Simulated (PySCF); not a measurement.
**wB97X/cc-pVDZ run of GaPH3Cl3 (SMILES [PH3+][Ga-]([Cl])([Cl])[Cl])**

Aim: the energy change on altering one bond length of GaPH3Cl3 at wB97X/cc-pVDZ, from 2 runs. Input form: a Python script.

The results are computed with PySCF 2.14.0.

2 further runs of the same task are left out: 2 set aside as unsound or not needed.

**1. The structure to begin with**

GaPH3Cl3 has 8 atoms, charge 0, and is taken as a singlet. As SMILES, `[PH3+][Ga-]([Cl])([Cl])[Cl]`. The shape is that of a PBE0-D4/def2-TZVP optimisation.

Bond lengths: P1–Ga2 2.487 Å, Ga2–Cl3 2.153 Å, Ga2–Cl4 2.153 Å, Ga2–Cl5 2.153 Å, P1–H6 1.407 Å, P1–H7 1.407 Å, P1–H8 1.407 Å. Some angles: P1–Ga2–Cl3 100.2°, P1–Ga2–Cl4 100.2°, P1–Ga2–Cl5 100.2°, Cl3–Ga2–Cl4 117.0°, Cl3–Ga2–Cl5 116.9°, Cl4–Ga2–Cl5 116.9°, Ga2–P1–H6 117.3°, Ga2–P1–H7 117.1°, Ga2–P1–H8 117.1°, H6–P1–H7 100.8°.

**2. A single-point energy at wB97X/cc-pVDZ**

The input, run.py:

```python
# [PH3+][Ga-]([Cl])([Cl])[Cl]
from pyscf import gto, dft

molecule = gto.M(
    atom='''
P     -1.933001    -0.239428     0.887793
Ga     2.310757     0.252656    -1.069018
Cl     3.898316    -3.408310    -0.272121
Cl     1.246274     1.001744    -4.923870
Cl     3.738445     3.390547     1.091884
H     -3.557031     1.864026     0.818062
H     -2.012747    -0.844330     3.475206
H     -3.516969    -2.124808    -0.113573
''',
    verbose=4,
    unit='bohr',
    max_memory=1860,
    basis='cc-pvdz',
    charge=0,
)

mf = dft.RKS(molecule, xc='wb97x')
mf.conv_tol = 1e-10
mf.grids.level = 5
mf.kernel()
if not mf.converged:
    mf = mf.newton().run(mf.mo_coeff, mf.mo_occ)

e_tot = mf.e_tot
print(f'total energy: {e_tot:.8f} hartree')
```

Run with:

```bash
OMP_NUM_THREADS=1 python run.py
```

Standard output:

```text
PySCF version 2.14.0

[... 75 lines left out ...]
converged SCF energy = -3648.80001803711
total energy: -3648.80001804 hartree
```

Run time: 95 s. Hardware: 1 thread of Intel Xeon Platinum 8375C at 2.90GHz (Ice Lake), shared host; peak memory 0.66 GiB.

**3. The distorted shape**

The input, geometry.xyz:

```xyz
8

P     -0.765058    -0.460659     0.480871
Ga     1.480642    -0.200259    -0.554629
Cl     2.320742    -2.137559    -0.132929
Cl     0.917342     0.196141    -2.594529
Cl     2.236142     1.460241     0.588871
H     -1.882300     0.986400     0.432900
H     -0.807258    -0.780759     1.850071
H     -1.603258    -1.458359    -0.049029
```

The input, job.py:

```python
from pyscf import gto, dft

molecule = gto.M(
    atom='geometry.xyz',
    basis='cc-pvdz',
    verbose=3,
    max_memory=1860,
)

calc0 = dft.RKS(molecule, xc='wb97x')
calc0.conv_tol = 1e-10
calc0.grids.level = 5
calc0.kernel()
if not calc0.converged:
    calc0 = calc0.newton().run(calc0.mo_coeff, calc0.mo_occ)

e_tot = calc0.e_tot
print(f'total energy: {e_tot:.8f} hartree')
```

Run with:

```bash
OMP_NUM_THREADS=1 python job.py
```

Standard output:

```text
converged SCF energy = -3648.75917611283
total energy: -3648.75917611 hartree
```

Run time: 74 s. Hardware: 1 thread of Intel Xeon Platinum 8375C at 2.90GHz (Ice Lake), shared host; peak memory 0.65 GiB.

**4. Outcome**

At wB97X/cc-pVDZ:

| quantity | value |
| --- | --- |
| first shape: total energy | -3648.80002 Eh |
| first shape: dipole moment | 6.42 D |
| first shape: HOMO energy | -10.97 eV |
| first shape: LUMO energy | 1.35 eV |
| first shape: HOMO–LUMO gap | 12.32 eV |
| distorted shape: total energy | -3648.75918 Eh |
| distorted shape: dipole moment | 6.30 D |
| distorted shape: HOMO energy | -10.99 eV |
| distorted shape: LUMO energy | -0.48 eV |
| distorted shape: HOMO–LUMO gap | 10.51 eV |
| energy change with the P1–H6 bond stretched from 1.407 to 1.829 Å | 1.111 eV |

**Reading.** With the P1–H6 bond stretched from 1.407 to 1.829 Å the energy rises by 1.11 eV (26 kcal/mol). The first shape isn't relaxed at this level, so the change isn't measured from a minimum. Mulliken charges (distorted shape) run from -0.26 on Cl5 to +0.47 on Ga2; they depend strongly on the basis.
